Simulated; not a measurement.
# NiPt4: properties of a relaxed candidate

The task, for NiPt4: see whether it has a gap, which orbitals make up the states near it and how charge is shared, tighten the relaxation and test it by its phonons.

Program: an electronic-structure code. Level of theory: DFT PBE, scalar-relativistic, plane waves, PAW. These are calculated values, not measurements.

2 further runs of the same task are left out: 1 that didn't finish, 1 set aside as unsound or not needed.

## Step 1: Starting point

Symmetry: I4/m, No. 87, tetragonal system. Conventional cell: a = 6.159 Å, b = 6.159 Å, c = 3.908 Å, α = 90.00°, β = 90.00°, γ = 90.00°. Around Ni (site symmetry 4/m) lie 12 Pt at 2.74 to 2.76 Å. Pt (site symmetry m) is surrounded by 9 Pt at 2.72 to 2.80 Å and 3 Ni at 2.74 to 2.76 Å.

As a file:

```
Ni Pt
1.0
    -3.07954    3.07954    1.95375
     3.07954   -3.07954    1.95375
     3.07954    3.07954   -1.95375
Ni Pt
1 4
Direct
  0.50000 0.50000 0.00000
  0.10439 0.70208 0.80646
  0.89561 0.29792 0.19354
  0.70208 0.89561 0.59769
  0.29792 0.10439 0.40231
```

It is the end of an earlier relaxation with the same method, from a generated guess; it needn't be the stable form of this composition. At a tolerance of 0.05 Å it has space group I4/m (No. 87); it has 14.82 Å³/atom, an uncorrected energy of -0.03 eV/atom over the elements.

## Step 2: Electronic structure at the relaxed geometry

Input file input.yaml:

```yaml
crystal:
  lattice:
    - [-3.0795440531, 3.0795440531, 1.9537510131]
    - [3.0795440531, -3.0795440531, 1.9537510131]
    - [3.0795440531, 3.0795440531, -1.9537510131]
  atoms:
    - { symbol: Ni, position: [0.5, 0.5, 0.0], spin: 0.82 }
    - { symbol: Pt, position: [0.1043872971, 0.7020750217, 0.8064623188], spin: 0.23 }
    - { symbol: Pt, position: [0.8956127029, 0.2979249783, 0.1935376812], spin: 0.23 }
    - { symbol: Pt, position: [0.7020750217, 0.8956127029, 0.5976877246], spin: 0.23 }
    - { symbol: Pt, position: [0.2979249783, 0.1043872971, 0.4023122754], spin: 0.23 }
basis:
  ecutwfc: 420
kpoints:
  mp_grid: { grid: [12, 12, 12] }
  band_path:
    path:
      - [[0.0, 0.0, 0.0], [-0.5, 0.5, 0.0], [-0.5, 0.5, 0.5], [0.0, 0.0, 0.0], [-0.35062493, -0.35062493, 0.35062493]]
      - [[-0.64937507, 0.35062493, 0.64937507], [-0.5, 0.5, 0.5]]
      - [[-0.5, 0.5, 0.0], [-0.75, 0.25, 0.25], [-0.5, 0.0, 0.5], [0.0, 0.0, 0.0]]
    npoints: 14
hamiltonian:
  xc: pbe
scf:
  occupations: { method: gaussian, width: 0.1 }
  n_extra_bands: 12
output:
  forces: true
  stress: true
  eigenvalues: true
  populations: true
  dos: { projected: true, de: 0.02, nscf_kmesh: { grid: [15, 15, 15] } }
  bader: true
  write_density: true
  write_potential: true
  elf: true
  volumetric_format: npy
magnetization:
  spin_polarized: true
checkpoint:
  read: start.run
  write: ck
  compress: false
  write_wavefunctions: false
  write_every: 100000
```

Started as:

```
$ dft run input.yaml --threads 4 --pin off --max-ram 8192MiB --backend cpu --events-out ev --progress --plain --runs-dir out
```

What it wrote:

```text
Warning: checkpoint.read: spin seed differs: saved b0f4890c90fc…, current a82243cec429…; the loaded state replaces the seed-built initial guess (but the starting_ns of a DFT+U solve that opens without the state's occupation matrices), so the run may converge into the producing seed's basin, or, where the symmetry group that follows from this deck's starting moments and starting_ns does not hold the saved magnetisation, lose that magnetisation at its first build. Where atoms have moved since the state was saved, this difference can also decide whether moments are moved with them. A self-consistent run of this deck without the state starts from its starting moments and, under a DFT+U term, its starting_ns
Warning: RAYON_NUM_THREADS=4 ignored (pool sized by the plan → 4); use --threads N
scf.n_extra_bands = 12 over 45 filled bands (N_el = 90.0): the run solves 57 bands
Engine: dft, x86_64-unknown-linux-gnu
Pseudopotentials: kind: paw
Pseudopotential: Ni, paw, valence charge 18, recommended cutoff 420 eV (normal), Ni.paw
Pseudopotential: Pt, paw, valence charge 18, recommended cutoff 420 eV (normal), Pt.paw
Functional definition: PBE
  parameter kappa = 0.804
  parameter beta = 0.06672455060314922
  exchange = pbe_x(kappa = kappa, mu = beta*pi^2/3)
  correlation = pbe_c(beta = beta)
Crystal: 5 atoms, lattice volume = 74.114 Å³
Basis set: ecut = 420 eV, 1423 PW (Γ), exchange–correlation on 64×64×64 points (8 copies of the dense FFT grid, shifted against one another)
Bands: 57, of which v1, the nominal top of the filled ones, is band 45 counted from 1 (44 counted from 0)
Symmetry: 8 space group operations
Space group: I4/m (ITA 87), of the structure as read, at distance tolerance 4.2e-5 Å
Magnetic group: BNS 87.75 (UNI 735), of the structure as read, at distance tolerance 4.2e-5 Å
k-points: 242 of 1728
Non-local potential: Ni, projectors of the file, l = 0: 3, l = 1: 2, l = 2: 3, l = 3: 1
Non-local potential: Pt, projectors of the file, l = 0: 3, l = 1: 2, l = 2: 2, l = 3: 1
PAW form: soft (Blöchl's): semilocal exchange-correlation on the pseudo side does not see the compensation charge
PAW one-centre angular grid: Ni, 590 points (default); XC on 64 Gauss nodes
PAW one-centre angular grid: Pt, 590 points (default); XC on 64 Gauss nodes
Initial density: read from a saved state, or passed on in memory by an earlier SCF of this step, an earlier step, the calling program or the single point that the run made first
Stability of the state it starts from, as read at its close in the collinear treatment: not read negative (Ritz values of 1 − χ₀K, real part plus size of imaginary part, from -0.24 to 1.8, by its mixing steps under the symmetry group of the SCF that read it); its run was given moments
Starting moments: Σ|m| = 1.74 μB on 5 of 5 sites; this step starts from the density that it was given
Initial wavefunctions: pseudopotential atomic-orbital guess
Functional: x = pbe(κ = 0.804, μ = 0.2195149727645171), c = pbe(β = 0.06672455060314922)
iter 1 solved again at ethr=5.41e-8 eV; its pass at ethr=3.10e-3 eV (dr2=4.87e-5 eV) is discarded
SCF iter   1: F=—  HF=-55931.970180 eV  |F-HF|=—  |Δ(HF+E_count)|=         —  Δρ=1.58e-6 (↑5.89e-7 ↓1.58e-6)  dr2=2.62e-9  dr2_m=1.74e-10  M=1.532 μB ∫|m|=1.649 μB  β_m=0.30  ethr=5.41e-8  ⟨swp⟩=3.0  Hψ=167202  notcnv=0
eigensolver tolerance schedule: the retry pair's looser diagonalisation over-reported the residual by 18599.72 of it (diagonalisation noise at 0.48 of the residual, at the tolerance the schedule requests for it); recorded, not acted on — ethr = c·dr2/N_el stays at c = 1.0e-1
preconditioner: auto → Kerker (q_TF=auto, 2.818 Å⁻¹)  [metal: Δε(μ)=0.000 eV  Ē_g=9.893 eV  σ=0.100 eV  W_gap=0.00  n_scr=32 (ndim 8)  ℏωp=30.5 eV  f_vac=0.000  D(μ)=9.56/eV (n_scr^D=142)]
spin=Collinear: Kerker preconditioning applied to the charge; magnetization (m = ρ↑ − ρ↓) channel mixes plain (no charge-response kernel on spin).
SCF iter   2: F=-55931.970180 eV  HF=-55931.970180 eV  |F-HF|=3.58e-8  |Δ(HF+E_count)|=   4.00e-9  Δρ=6.15e-6 (↑1.55e-6 ↓6.15e-6)  dr2=3.75e-8  dr2_m=3.98e-9  M=1.532 μB ∫|m|=1.649 μB  ethr=2.91e-12  ⟨swp⟩=10.3  Hψ=179914  notcnv=0
SCF 1 converged in 2 iterations: F = -55931.970180 eV  dr2 = 3.75e-8
NSCF: frozen V_eff on 115 k-points
NSCF: frozen V_eff on 456 k-points
SCF converged after 2 iterations
Magnetization: 1.5318 μB (45.7659 up, 44.2341 down)
Absolute magnetization: 1.6493 μB (∫|ρ↑−ρ↓|, with the PAW one-centre terms)
Spin contamination: 0.0505 ħ² per cell (⟨S²⟩ above its minimum at these occupations)
Per-site moments (μB) at R_I (Å): [(0.747394884844883, 1.1286311447217794), (0.2078708534176118, 1.120828057315096), (0.20787085341761177, 1.120828057315096), (0.20787085341761208, 1.1208280573150957), (0.20787085341761202, 1.1208280573150957)]
Free energy (F): -55931.970180 eV
Harris-Foulkes:  -55931.970180 eV  (|F-HF|=3.58e-8)
Internal energy: -55931.922365 eV  (E = F + TS)
E sigma→0 (E₀):  -55931.946273 eV
Entropy (-TS):   -0.047815 eV (-9.563 meV/atom)
Fermi energy:    21.497813 eV
--- Per-component energies (eV) ---
  E_band       = -864.111531
  E_kinetic    = 2829.883767
  E_local      = -9689.711389  (includes V_loc(G=0)·N_el)
  E_nonlocal   = 1438.674249
  E_hartree    = 3780.808649
  E_xc         = -1130.875993
  E_vxc        = -1319.301719  (∫ρ·V_xc dr)
  E_paw        = -39448.917418  (= ΣΔE_a)
  E_vpaw       = -1685.285490  (= ΣTr[D̂ρ^β])
  E_aug_tail   = 0.001342  (compensation charges beyond the density's cutoff)
  E_ewald      = -13711.785572
  E_smearing   = -0.047815  (= −TS)
  E_closure    = 0.000000  (closes the sum)
  Σ components = -55931.970180   (vs F -55931.970180, Δ=0.00e0)
--- Forces (eV/Å), atoms counted from 1 ---
  atom   1  Ni     0.00000000     0.00000000     0.00000000
  atom   2  Pt    -0.00018866     0.00010194    -0.00000000
  atom   3  Pt     0.00018866    -0.00010194    -0.00000000
  atom   4  Pt    -0.00010194    -0.00018866     0.00000000
  atom   5  Pt     0.00010194     0.00018866     0.00000000
  max |Σ_I F_I| component: 6.94e-18 eV/Å
--- Stress (GPa, compression-positive) ---
        0.002604       0.000000       0.000000
       -0.000000       0.002604       0.000000
        0.000000       0.000000      -0.025298
  P = ⅓ Tr σ = -0.0067 GPa (-0.067 kbar)
--- Band table (eV; the first three rows and the last of 484) ---
  k-point 0 ↑: bands = ["-81.8907", "-77.0219", "-76.9884", "-76.9855", "-76.9855", "-42.3007", "-42.3007", "-42.2518", "-31.4180", "-31.3897", "-31.3023", "-31.3023", "-31.2815", "-31.2815", "-31.2617", "-31.1643", "-31.1364", "-31.0738", "-31.0666", "-31.0666", "11.7470", "15.9695", "15.9695", "16.3128", "16.3933", "16.7132", "16.7516", "16.8632", "16.8632", "17.2291", "17.2291", "17.6316", "17.6346", "18.4930", "18.4930", "18.9271", "19.9112", "19.9867", "19.9867", "20.0018", "20.1574", "20.1839", "20.8176", "20.8176", "21.3890", "21.5022", "24.2401", "25.6489", "25.6489", "25.9555", "29.9564", "30.7360", "31.0288", "31.0288", "31.1569", "31.1784", "31.1784"]
  k-point 1 ↑: bands = ["-81.8907", "-77.0215", "-76.9895", "-76.9855", "-76.9850", "-42.3007", "-42.3007", "-42.2518", "-31.4158", "-31.3914", "-31.3126", "-31.3024", "-31.2833", "-31.2766", "-31.2498", "-31.1619", "-31.1373", "-31.0753", "-31.0720", "-31.0664", "11.8190", "15.8333", "15.9625", "16.1828", "16.3606", "16.6006", "16.8386", "16.8920", "16.9473", "17.0662", "17.2698", "17.6349", "18.0085", "18.4622", "18.5203", "18.9858", "19.7730", "19.8626", "20.0183", "20.0295", "20.1780", "20.3338", "20.6891", "20.7832", "21.4246", "21.5653", "23.8325", "25.2122", "25.6256", "26.8634", "29.8992", "30.4519", "30.4785", "30.9612", "31.0058", "31.4835", "31.8067"]
  k-point 2 ↑: bands = ["-81.8907", "-77.0201", "-76.9917", "-76.9854", "-76.9843", "-42.3007", "-42.3006", "-42.2518", "-31.4154", "-31.3886", "-31.3300", "-31.3026", "-31.2872", "-31.2643", "-31.2279", "-31.1562", "-31.1396", "-31.0876", "-31.0796", "-31.0661", "12.0320", "15.5735", "15.9202", "15.9274", "16.3064", "16.3942", "16.6453", "16.9732", "16.9748", "17.3294", "17.4072", "17.6618", "18.3772", "18.4641", "18.5975", "19.2397", "19.6504", "19.7322", "19.9515", "20.0516", "20.1488", "20.4173", "20.6115", "20.7075", "21.4829", "21.6702", "23.0290", "24.9621", "25.5991", "28.0321", "29.6125", "29.8503", "30.3276", "30.5334", "30.9014", "32.2322", "32.3174"]
  k-point 241 ↓: bands = ["-80.9849", "-76.8778", "-76.8778", "-76.8719", "-76.8634", "-41.4099", "-41.4099", "-41.3838", "-31.2836", "-31.2180", "-31.1607", "-31.1484", "-31.1484", "-31.0467", "-31.0101", "-31.0101", "-31.0019", "-31.0019", "-30.9869", "-30.9311", "14.9518", "15.0503", "15.0503", "15.4103", "16.0354", "16.0817", "16.1078", "16.1092", "17.1396", "17.1396", "18.1254", "18.1254", "18.4944", "19.0769", "20.0835", "20.2623", "20.2623", "20.3177", "20.5873", "20.6935", "20.7214", "20.7214", "21.5254", "21.7723", "21.8013", "22.0075", "22.0075", "22.0116", "22.0116", "23.3301", "30.2664", "32.9194", "32.9194", "34.3882", "34.6839", "34.9754", "34.9754"]
--- Löwdin populations: 5 sites ---
  site symbol       q [e]    m [muB]
     0     Ni     17.5937     0.7286
     1     Pt     17.9006     0.2123
     2     Pt     17.9006     0.2123
     3     Pt     17.9006     0.2123
     4     Pt     17.9006     0.2123
  spilling = 0.008934 (of n_electrons = 90.000000)
--- Bader charges: 5 sites ---
  site symbol  charge [e]  shift [e]    m [muB]
     0     Ni      0.4365     0.0033     0.7413
     1     Pt     -0.1091     0.0008     0.1976
     2     Pt     -0.1091     0.0008     0.1976
     3     Pt     -0.1091     0.0008     0.1976
     4     Pt     -0.1091     0.0008     0.1976
  estimated error of the sums over rays = 4.2e-4 e
```

Run time: 94 s. Hardware: 4 threads of Intel Xeon at 2.70GHz, shared host; peak memory 1.8 GiB.

start.run is the saved state of the run that this one goes on from.

Site by site:

```tsv
atom	moment in the atom's sphere (μB)	Löwdin electrons	Bader charge (e)	Bader volume (Å³)
Ni1	0.75	17.59	+0.44	10.4
Pt2	0.21	17.90	-0.11	15.9
Pt3	0.21	17.90	-0.11	15.9
Pt4	0.21	17.90	-0.11	15.9
Pt5	0.21	17.90	-0.11	15.9
```

The Löwdin counts miss 0.80 of the 90 electrons, which the atomic orbitals do not span, so they are no charges.

bands.tsv at the labelled points (eV, zero at the Fermi level; the bands nearest the Fermi level):

```
point  band 43 dn  band 45 up  band 44 dn  band 46 up  band 45 dn  band 46 dn  band 47 up  band 47 dn
    Γ       -0.07       -0.11       -0.07        0.00        0.07        0.17        2.74        3.05
    X       -0.04       -0.07        0.08        0.13        0.10        0.49        0.13        0.53
    M        0.03       -0.04        0.28        0.19        0.30        0.51        0.19        0.51
    Γ       -0.07       -0.11       -0.07        0.00        0.07        0.17        2.74        3.05
    Z       -0.09       -0.24       -0.04       -0.24       -0.04       -0.03        0.71        0.91
   Z0       -0.09       -0.24       -0.04       -0.24       -0.04       -0.03        0.71        0.91
    M        0.03       -0.04        0.28        0.19        0.30        0.51        0.19        0.51
    X       -0.04       -0.07        0.08        0.13        0.10        0.49        0.13        0.53
    P       -0.55        0.12       -0.55        0.53        0.52        0.77        0.54        0.81
    N       -0.29       -0.32       -0.24       -0.17        0.12        0.15       -0.17        0.22
    Γ       -0.07       -0.11       -0.07        0.00        0.07        0.17        2.74        3.05
```

Counts of states by energy window (eV from the Fermi level), total and by projection:

```csv
from,to,total,Ni 3d,Pt 6s,Pt 5d
-8,-7,0.84,0.01,0.62,0.14
-7,-6,3.51,0.08,1.00,2.22
-6,-5,6.75,0.24,0.60,5.68
-5,-4,6.25,0.26,0.22,5.61
-4,-3,7.67,0.53,0.30,6.57
-3,-2,7.58,1.70,0.28,5.31
-2,-1,8.23,2.81,0.20,4.96
-1,0,8.51,3.15,0.15,5.05
0,1,3.95,0.83,0.30,2.66
1,2,1.48,0.14,0.42,0.56
2,3,1.44,0.09,0.43,0.34
3,4,1.10,0.04,0.30,0.18
4,5,1.10,0.02,0.34,0.12
5,6,1.41,0.02,0.61,0.13
```

A further 41 or so states lie below the table's range.

The maps below are laid out on this run's own conventional cell (a, b, c = 6.159, 6.159, 3.908 Å).

Density in a lattice plane of the grid's cell (edges 6.16 and 6.16 Å, at 0.000 of the third edge), which holds Ni and Pt.

Values in e/Å³, 12 rows by 12 columns:
```
 0.21  0.30  0.39  0.49  0.46  0.28  0.36  3.00 10.48  9.48  1.96  0.30
 0.71  1.96  1.34  0.42  0.19  0.15  0.28  2.12  8.02  7.21  1.34  0.39
 3.34  9.49  7.21  1.21  0.21  0.14  0.20  0.49  1.34  1.21  0.42  0.49
 3.97 10.48  8.02  1.34  0.26  0.25  0.34  0.30  0.25  0.21  0.19  0.46
 0.99  3.00  2.12  0.50  0.30  2.01  9.08  2.00  0.25  0.14  0.15  0.28
 0.36  0.36  0.28  0.20  0.34  9.08 60.75  9.08  0.34  0.20  0.28  0.36
 0.99  0.28  0.15  0.14  0.25  2.00  9.08  2.01  0.30  0.50  2.12  3.00
 3.97  0.46  0.19  0.21  0.25  0.30  0.34  0.25  0.26  1.34  8.02 10.48
 3.34  0.49  0.42  1.21  1.34  0.49  0.20  0.14  0.21  1.21  7.21  9.49
 0.71  0.39  1.34  7.21  8.02  2.12  0.28  0.15  0.19  0.42  1.34  1.96
 0.21  0.30  1.96  9.48 10.48  3.00  0.36  0.28  0.46  0.49  0.39  0.30
 0.13  0.21  0.71  3.34  3.97  0.99  0.36  0.99  3.97  3.34  0.71  0.21
```
Columns run along the first of these edges and rows up along the second, over one cell in 12 and 12 even steps from the bottom left corner. Atoms in the plane (fractional): Ni at (0.50, 0.50), Pt at (0.70, 0.90), Pt at (0.30, 0.10), Pt at (0.90, 0.30), Pt at (0.10, 0.70).

ELF in the same plane.

Values, 12 rows by 12 columns:
```
0.20 0.24 0.28 0.28 0.26 0.22 0.25 0.51 0.68 0.68 0.48 0.24
0.32 0.48 0.39 0.25 0.17 0.14 0.23 0.48 0.67 0.67 0.39 0.28
0.55 0.68 0.67 0.40 0.20 0.15 0.21 0.29 0.40 0.40 0.25 0.28
0.61 0.68 0.67 0.40 0.25 0.15 0.14 0.19 0.25 0.20 0.17 0.26
0.35 0.51 0.48 0.29 0.19 0.24 0.38 0.24 0.15 0.15 0.14 0.22
0.29 0.25 0.23 0.21 0.14 0.38 0.73 0.38 0.14 0.21 0.23 0.25
0.35 0.22 0.14 0.15 0.15 0.24 0.38 0.24 0.19 0.29 0.48 0.51
0.61 0.26 0.17 0.20 0.25 0.19 0.14 0.15 0.25 0.40 0.67 0.68
0.55 0.28 0.25 0.40 0.40 0.29 0.21 0.15 0.20 0.40 0.67 0.68
0.32 0.28 0.39 0.67 0.67 0.48 0.23 0.14 0.17 0.25 0.39 0.48
0.20 0.24 0.48 0.68 0.68 0.51 0.25 0.22 0.26 0.28 0.28 0.24
0.14 0.20 0.32 0.55 0.61 0.35 0.29 0.35 0.61 0.55 0.32 0.20
```
Columns run along the first of these edges and rows up along the second, over one cell in 12 and 12 even steps from the bottom left corner. Atoms in the plane (fractional): Ni at (0.50, 0.50), Pt at (0.70, 0.90), Pt at (0.30, 0.10), Pt at (0.90, 0.30), Pt at (0.10, 0.70).

Both are smooth fields of the valence electrons: close to the nuclei they are not physical.

Spin density (up less down) in a lattice plane of the grid's cell (edges 6.16 and 6.16 Å, at 0.000 of the third edge), which holds Ni and Pt.

Ten even steps from ' ' (0.00 e/Å³) to '@' (3.07 e/Å³):
```
                                                
                                                
                                                
                                                
                                                
                                                
                                                
                                                
                      ::==::                    
                    ..++@@++..                  
                      ::==::                    
                                                
                                                
                                                
                                                
                                                
                                                
                                                
                                                
                                                
```
Columns run along the first of these edges and rows up along the second, over one cell in 24 and 20 even steps from the bottom left corner. Atoms in the plane (fractional): Ni at (0.50, 0.50), Pt at (0.70, 0.90), Pt at (0.30, 0.10), Pt at (0.90, 0.30), Pt at (0.10, 0.70).

(Continued in part 2 of 4.)
